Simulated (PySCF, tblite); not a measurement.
# C₄H₁₄GeOSi₂: geometry, infrared bands and NMR shifts

Aim: predict the infrared bands and NMR shifts of C₄H₁₄GeOSi₂ (`[SiH3][O][GeH2][SiH2]CC1CC1`).

Computed with tblite 0.8.0 and PySCF 2.14.0, with density-fitted response routines of our own, on a single molecule in the gas phase. Atoms count from 0, in the outputs and in this text.

### Step 1. The starting structure

22 atoms, charge 0, multiplicity 1; geometry from: force field or distance geometry start.

Bonds of the start (Å): Si0–O1 1.73, O1–Ge2 1.78, Ge2–Si3 2.32, Si3–C4 1.88, C4–C5 1.53, C5–C6 1.52, C6–C7 1.53, C7–C5 1.53, Si0–H8 1.47, Si0–H9 1.48, Si0–H10 1.46, Ge2–H11 1.55, Ge2–H12 1.55, Si3–H13 1.48, Si3–H14 1.46, C4–H15 1.11, C4–H16 1.11, C5–H17 1.11, C6–H18 1.11, C6–H19 1.11, C7–H20 1.11, C7–H21 1.11.

### Step 2. Optimising the geometry with GFN2-xTB

What the job is given:

```
{"job": {"kind": "relax", "xc": "GFN2-xTB", "basis": "xTB"}, "charge": 0, "multiplicity": 1}
Si     4.209400     0.529300     0.727800
O      3.232300    -0.076300    -0.565300
Ge     1.576300    -0.137600     0.092900
Si     0.143700    -0.925000    -1.558000
C     -1.596100    -1.064500    -0.865900
C     -2.128500     0.327100    -0.512700
C     -3.325600     0.323400     0.417300
C     -1.957300     0.749900     0.948800
H      4.129700    -0.367900     1.894200
H      3.745100     1.881000     1.106600
H      5.597400     0.608100     0.283600
H      1.102800     1.286200     0.500000
H      1.491000    -1.080000     1.325300
H      0.603400    -2.264300    -1.979400
H      0.155400    -0.008900    -2.698300
H     -1.588800    -1.751600     0.010400
H     -2.242600    -1.496300    -1.657300
H     -2.129400     1.139400    -1.263300
H     -4.032200     1.168200     0.278500
H     -3.653300    -0.672500     0.795900
H     -1.859800     1.846400     1.099800
H     -1.483400     0.005400     1.618100
```

Launch:

```bash
$ OMP_NUM_THREADS=1 python probes_run.py task.json out
```

One launch serves the whole session: the jobs run in the order shown.

Output:

```text
step      E/eV     max force
  0    -685.13583    2.584
  1    -685.40807    1.739
  2    -685.61096    1.949
  3    -685.67799    0.719
  4    -685.74744    0.566
  5    -685.78777    0.578
  6    -685.82017    0.501
  7    -685.84111    0.251
  8    -685.85322    0.246
  9    -685.86484    0.364
 10    -685.88068    0.375
 11    -685.89672    0.283
 12    -685.91204    0.227
 13    -685.92425    0.294
 14    -685.93231    0.270
 15    -685.93821    0.188
 16    -685.94338    0.139
 17    -685.94863    0.191
 18    -685.95479    0.244
 19    -685.96181    0.329
 20    -685.96979    0.299
 21    -685.97827    0.224
 22    -685.98567    0.208
 23    -685.99132    0.199
 24    -685.99649    0.223
 25    -686.00246    0.202
 26    -686.00942    0.190
 27    -686.01595    0.198
 28    -686.02090    0.173
 29    -686.02464    0.131
 30    -686.02761    0.142
 31    -686.03010    0.164
 32    -686.03219    0.135
 33    -686.03389    0.116
 34    -686.03558    0.135
 35    -686.03774    0.208
 36    -686.04127    0.258
 37    -686.04512    0.221
 38    -686.04851    0.135
 39    -686.05149    0.128
 40    -686.05440    0.142
 41    -686.05775    0.219
 42    -686.06165    0.228
 43    -686.06560    0.169
 44    -686.06917    0.167
 45    -686.07249    0.150
 46    -686.07605    0.146
 47    -686.07993    0.188
 48    -686.08337    0.109
 49    -686.08571    0.122
 50    -686.08740    0.075
 51    -686.08887    0.078
 52    -686.09050    0.086
 53    -686.09200    0.078
 54    -686.09314    0.072
 55    -686.09396    0.068
 56    -686.09476    0.060
 57    -686.09557    0.067
 58    -686.09633    0.053
 59    -686.09689    0.059
 60    -686.09733    0.040
 61    -686.09785    0.055
 62    -686.09858    0.071
 63    -686.09943    0.088
 64    -686.10025    0.091
 65    -686.10098    0.068
 66    -686.10173    0.072
 67    -686.10261    0.070
 68    -686.10368    0.081
 69    -686.10477    0.085
 70    -686.10561    0.068
 71    -686.10612    0.044
 72    -686.10646    0.048
 73    -686.10680    0.047
 74    -686.10721    0.057
 75    -686.10771    0.064
 76    -686.10823    0.044
 77    -686.10851    0.039
 78    -686.10872    0.037
 79    -686.10889    0.027
 80    -686.10908    0.033
 81    -686.10929    0.035
 82    -686.10956    0.039
 83    -686.10986    0.036
 84    -686.11008    0.029
 85    -686.11021    0.025
 86    -686.11029    0.021
 87    -686.11038    0.021
 88    -686.11050    0.022
 89    -686.11061    0.021
 90    -686.11072    0.021
 91    -686.11083    0.022
 92    -686.11096    0.027
 93    -686.11109    0.026
 94    -686.11118    0.018
 95    -686.11126    0.019
 96    -686.11137    0.021
 97    -686.11155    0.030
 98    -686.11179    0.036
 99    -686.11201    0.028
100    -686.11212    0.018
101    -686.11219    0.017
102    -686.11226    0.019
103    -686.11238    0.022
104    -686.11253    0.023
105    -686.11265    0.020
106    -686.11271    0.014
107    -686.11275    0.012
108    -686.11279    0.014
109    -686.11284    0.018
110    -686.11291    0.019
111    -686.11299    0.018
112    -686.11306    0.015
113    -686.11311    0.016
114    -686.11314    0.013
115    -686.11317    0.011
116    -686.11320    0.010
```

The steps of the relaxation: (not every step is listed)

```
step  energy from step 0 (eV)  largest force (eV/Å)
   0                   0.0000                2.5836
   1                  -0.2722                1.7393
   2                  -0.4751                1.9493
   3                  -0.5422                0.7185
   4                  -0.6116                0.5664
   5                  -0.6519                0.5785
   6                  -0.6843                0.5005
   7                  -0.7053                0.2513
   8                  -0.7174                0.2464
  18                  -0.8190                0.2436
  28                  -0.8851                0.1730
  38                  -0.9127                0.1351
  48                  -0.9475                0.1094
  58                  -0.9605                0.0528
  68                  -0.9678                0.0809
  78                  -0.9729                0.0371
  88                  -0.9747                0.0220
  98                  -0.9760                0.0363
 108                  -0.9770                0.0136
 111                  -0.9772                0.0181
 112                  -0.9772                0.0149
 113                  -0.9773                0.0160
 114                  -0.9773                0.0135
 115                  -0.9773                0.0108
 116                  -0.9774                0.0096
```

Close pairs (by a distance rule), those that changed most:

```
   bond  before (Å)  after (Å)  change (Å)
Si0–Ge2       2.789      3.247      +0.457
 Si0–O1       1.730      1.616      -0.114
 C6–H19       1.115      1.080      -0.035
  C5–C7       1.531      1.499      -0.032
 Si3–C4       1.878      1.910      +0.032
 C7–H20       1.111      1.079      -0.032
 C6–H18       1.110      1.079      -0.031
  C6–C7       1.529      1.500      -0.029
```

The final coordinates are the input of the step that follows.

### Step 3. Harmonic vibrations with GFN2-xTB

What the job is given:

```
{"job": {"kind": "ir", "xc": "GFN2-xTB", "basis": "xTB"}, "charge": 0, "multiplicity": 1}
Si     4.511427     0.405247     0.517077
O      2.980751     0.056653     0.134313
Ge     1.281442     0.091227     0.622035
Si     0.270110    -0.768437    -1.314968
C     -1.600538    -1.025778    -1.029926
C     -2.283577     0.244654    -0.585739
C     -3.498076     0.187021     0.290955
C     -2.193266     0.675228     0.847160
H      4.931603    -0.399267     1.668018
H      4.638333     1.829706     0.840529
H      5.235051     0.051543    -0.702204
H      1.082874     1.530114     1.093807
H      1.276927    -0.691535     1.937641
H      0.880457    -2.056232    -1.676978
H      0.462276     0.162369    -2.437577
H     -1.759173    -1.799564    -0.276423
H     -2.065112    -1.384057    -1.949612
H     -2.261136     1.031011    -1.331234
H     -4.288589     0.905043     0.133361
H     -3.851502    -0.783553     0.605169
H     -2.092134     1.725639     1.073141
H     -1.668559     0.032354     1.540604
```

Output:

```text
mode    cm-1     km/mol
  1      20.3      0.00
  2      33.1      0.10
  3      35.7      0.53
  4      41.8      0.04
  5      67.3      1.91
  6      74.9      1.08
  7     111.1      4.53
  8     126.9      0.18
  9     177.6      0.93
 10     296.0     40.41
 11     339.1      4.27
 12     355.8     27.65
 13     370.7      8.60
 14     382.4     47.06
 15     442.7      9.75
 16     559.1     10.04
 17     596.0     19.33
 18     614.2    498.48
 19     630.0     87.27
 20     634.3    189.14
 21     683.0    259.61
 22     741.9     77.92
 23     765.1    200.19
 24     767.6    135.82
 25     774.2    220.54
 26     795.9    294.77
 27     806.2     27.88
 28     825.2    360.48
 29     853.9    156.58
 30     863.8     59.96
 31     875.5     15.23
 32     954.6    538.97
 33     968.2      6.38
 34    1003.1      2.21
 35    1057.8      3.81
 36    1069.0      1.14
 37    1097.3      1.92
 38    1111.2      1.78
 39    1156.1      0.49
 40    1200.9      5.36
 41    1232.5      3.33
 42    1258.5      1.86
 43    1387.4      8.23
 44    1437.9      0.04
 45    1470.9      1.74
 46    1489.2      2.07
 47    1738.3    409.73
 48    1811.2    607.40
 49    2190.0    215.44
 50    2194.5    159.43
 51    2204.0    582.21
 52    2223.6    274.30
 53    2261.4    257.08
 54    2967.0     34.22
 55    2980.3     25.74
 56    3036.3     27.62
 57    3062.3     39.07
 58    3087.4     27.19
 59    3089.0     12.61
 60    3104.8     59.99
```

The strongest bands and the atoms that carry them (share of the mass-weighted mode):

```
cm⁻¹  km/mol                                   atoms
 614   498.5  H14 27 %, H13 18 %, H12 12 %, H10 11 %
 796   294.8                        H9 42 %, H8 39 %
 825   360.5              H8 30 %, H9 29 %, H10 27 %
 955   539.0                       O1 71 %, Si0 23 %
1738   409.7                      H12 64 %, H11 35 %
1811   607.4                      H11 64 %, H12 34 %
2204   582.2                        H9 55 %, H8 37 %
2224   274.3                        H8 57 %, H9 38 %
```

### Step 4. NMR shieldings: PBE0/pcSseg-1

Same as in step 3 but for these lines:

```diff
@@ -1,2 +1,2 @@
-{"job": {"kind": "ir", "xc": "GFN2-xTB", "basis": "xTB"}, "charge": 0, "multiplicity": 1}
+{"job": {"kind": "nmr", "xc": "PBE0", "basis": "pcSseg-1"}, "charge": 0, "multiplicity": 1}
 Si     4.511427     0.405247     0.517077
```

Method: GIAO PBE0/pcSseg-1 NMR shielding, non-relativistic, gas phase.

Output:

```text
coarse grid: 80752 points
cycle   1  E = -2890.8423498863  dE =  1.130e-01  |g| = 1.210e+00  |ddm| = 4.264e+00
cycle   2  E = -2890.4743305036  dE =  3.680e-01  |g| = 1.801e+00  |ddm| = 2.090e+00
cycle   3  E = -2891.0075508218  dE = -5.332e-01  |g| = 3.209e-01  |ddm| = 1.647e+00
cycle   4  E = -2891.0249294096  dE = -1.738e-02  |g| = 8.314e-02  |ddm| = 2.688e-01
cycle   5  E = -2891.0258404201  dE = -9.110e-04  |g| = 1.406e-02  |ddm| = 7.254e-02
cycle   6  E = -2891.0258814121  dE = -4.099e-05  |g| = 5.072e-03  |ddm| = 1.909e-02
cycle   7  E = -2891.0258869657  dE = -5.554e-06  |g| = 1.250e-03  |ddm| = 5.247e-03
final grid: 168144 points
cycle   8  E = -2891.0259773498  dE =  6.188e-08  |g| = 1.555e-03  |ddm| = 3.710e-03
cycle   9  E = -2891.0259769014  dE =  4.484e-07  |g| = 2.087e-03  |ddm| = 3.163e-03
cycle  10  E = -2891.0259779059  dE = -1.004e-06  |g| = 1.222e-04  |ddm| = 1.819e-03
cycle  11  E = -2891.0259779089  dE = -3.036e-09  |g| = 3.688e-05  |ddm| = 1.350e-04
cycle  12  E = -2891.0259779091  dE = -1.896e-10  |g| = 6.351e-06  |ddm| = 2.678e-05
converged SCF energy = -2891.0259779091

GIAO shielding tensors (ppm)
atom      isotropic    diamagn.    paramagn.     s11        s22        s33       span
  0 Si     387.695     880.884    -493.189    342.593    345.448    475.043    132.450
  1 O      358.991     406.920     -47.929    264.081    385.735    427.158    163.077
  2 Ge    1396.875    2759.942   -1363.068   1219.467   1329.828   1641.329    421.862
  3 Si     409.046     881.455    -472.409    368.834    396.739    461.565     92.731
  4 C      168.301     251.536     -83.235    151.698    161.578    191.626     39.928
  5 C      174.548     249.673     -75.125    145.052    163.458    215.135     70.082
  6 C      174.501     259.889     -85.388    143.521    172.187    207.795     64.275
  7 C      178.808     248.006     -69.198    148.417    174.809    213.199     64.782
  8 H       26.678      28.822      -2.143     23.054     24.785     32.197      9.143
  9 H       26.676      29.237      -2.561     23.094     24.892     32.041      8.947
 10 H       26.574      28.812      -2.238     22.522     24.795     32.404      9.882
 11 H       25.956      32.283      -6.326     18.458     24.284     35.126     16.668
 12 H       26.064      31.320      -5.256     18.715     23.652     35.825     17.110
 13 H       27.390      29.588      -2.198     23.031     25.914     33.226     10.195
 14 H       27.442      30.204      -2.762     23.640     26.139     32.547      8.907
 15 H       31.946      32.572      -0.625     27.296     31.110     37.434     10.138
 16 H       30.050      29.321       0.730     24.192     28.480     37.479     13.287
 17 H       31.036      32.062      -1.025     24.505     28.691     39.914     15.409
 18 H       31.029      30.655       0.374     24.860     26.553     41.674     16.814
 19 H       31.552      32.043      -0.491     25.536     29.299     39.821     14.285
 20 H       31.387      31.265       0.122     25.432     27.774     40.956     15.524
 21 H       32.428      32.426       0.002     27.958     29.971     39.356     11.398
```

It took 66 s on 1 thread of Arm Neoverse V1, shared host; peak memory 1.1 GiB.

The references, computed at this level on geometries of the same kind, shield at (ppm): 1H TMS 31.72, 13C TMS 186.9, 29Si TMS 349.2, 17O H2O 336.1, 73Ge GeMe4 1331. Their shielding less the atom's gives the shift. The references are single molecules in the gas phase, so shifts against H2O, NH3, PH3, H3PO4 or CFCl3 are not on the usual liquid scales and can be off by tens of ppm. Atoms listed in one row are averaged.

```
      atoms                               environment  σ (ppm)  δ (ppm)
         C4                      sp3 CH2 bonded to Si    168.3     18.6
         C5                three-membered-ring carbon    174.5     12.4
     C6, C7                three-membered-ring carbon    176.7     10.3
   H11, H12   hydrogen on a germanium bonded to O, Si    26.01     5.71
H8, H9, H10         hydrogen on a silicon bonded to O    26.64     5.07
   H13, H14     hydrogen on a silicon bonded to C, Ge    27.42     4.30
   H15, H16       hydrogen on an sp3 CH2 bonded to Si    31.00     0.72
        H17  hydrogen on a three-membered-ring carbon    31.04     0.68
   H18, H20  hydrogen on a three-membered-ring carbon    31.21     0.51
   H19, H21  hydrogen on a three-membered-ring carbon    31.99    -0.27
        Si0                  silicon bonded to O, 3 H    387.7    -38.5
        Si3              silicon bonded to C, Ge, 2 H    409.0    -59.9
         O1                   oxygen bonded to Ge, Si    359.0    -22.9
        Ge2            germanium bonded to O, Si, 2 H     1397      -66
```

The run also stored atomic charges by several schemes (e):

```
 atoms  Mulliken    IAO  Hirshfeld  ESP fit
   Si0      0.75   0.88       0.36     0.62
    O1     -0.85  -0.87      -0.34    -0.42
   Ge2      0.32   0.58       0.32     0.21
   Si3      0.54   0.49       0.27     0.27
    C4     -0.44  -0.52      -0.15    -0.49
    C5     -0.33  -0.13      -0.04     0.09
C6, C7     -0.20  -0.30      -0.09    -0.33
```

Mayer bond orders: Si0–O1 1.00, O1–Ge2 0.69, Ge2–Si3 0.88, Si3–C4 0.90, C4–C5 1.02, C5–C6 0.96, C6–C7 0.97, C7–C5 0.95.

Ring of atoms C5, C6, C7: NICS(0) -44.5, NICS(1) -8.8, NICS(1)zz -22.1 ppm (means of both faces).

In rings of three or four atoms NICS is ruled by the nearby σ bonds, so it says little on aromaticity.

### Step 5. Outcome

```
                                                               quantity                                          value
                              strongest single infrared mode (GFN2-xTB)                          1811 cm⁻¹, 607 km/mol
                                           zero-point energy (GFN2-xTB)                                  97.9 kcal/mol
13C shifts against TMS (PBE0/pcSseg-1, means over atoms taken as alike)                           18.6, 12.4, 10.3 ppm
 1H shifts against TMS (PBE0/pcSseg-1, means over atoms taken as alike)  5.71, 5.07, 4.30, 0.72, 0.68, 0.51, -0.27 ppm
                                29Si shifts against TMS (PBE0/pcSseg-1)                               -38.5, -59.9 ppm
                                 17O shifts against H2O (PBE0/pcSseg-1)                                      -22.9 ppm
                              73Ge shifts against GeMe4 (PBE0/pcSseg-1)                                        -66 ppm
```

**Reading.** The optimisation took 116 steps and gained 0.977 eV; among the close pairs (by a distance rule), Si0–Ge2 changed most, from 2.789 to 3.247 Å. No mode is imaginary among the 60: a minimum at this level. The strongest single mode, at 1811 cm⁻¹, moves mainly H11 and H12. GFN2-xTB is a fitted tight-binding method: band positions and strengths are rough. Its intensities can rank the bands wrongly. At PBE0/pcSseg-1: The largest span, 422 ppm, is at Ge2, where the paramagnetic term is -1363 ppm. Spin-orbit coupling is left out, which matters for shieldings and couplings at and beside the heavy atoms.
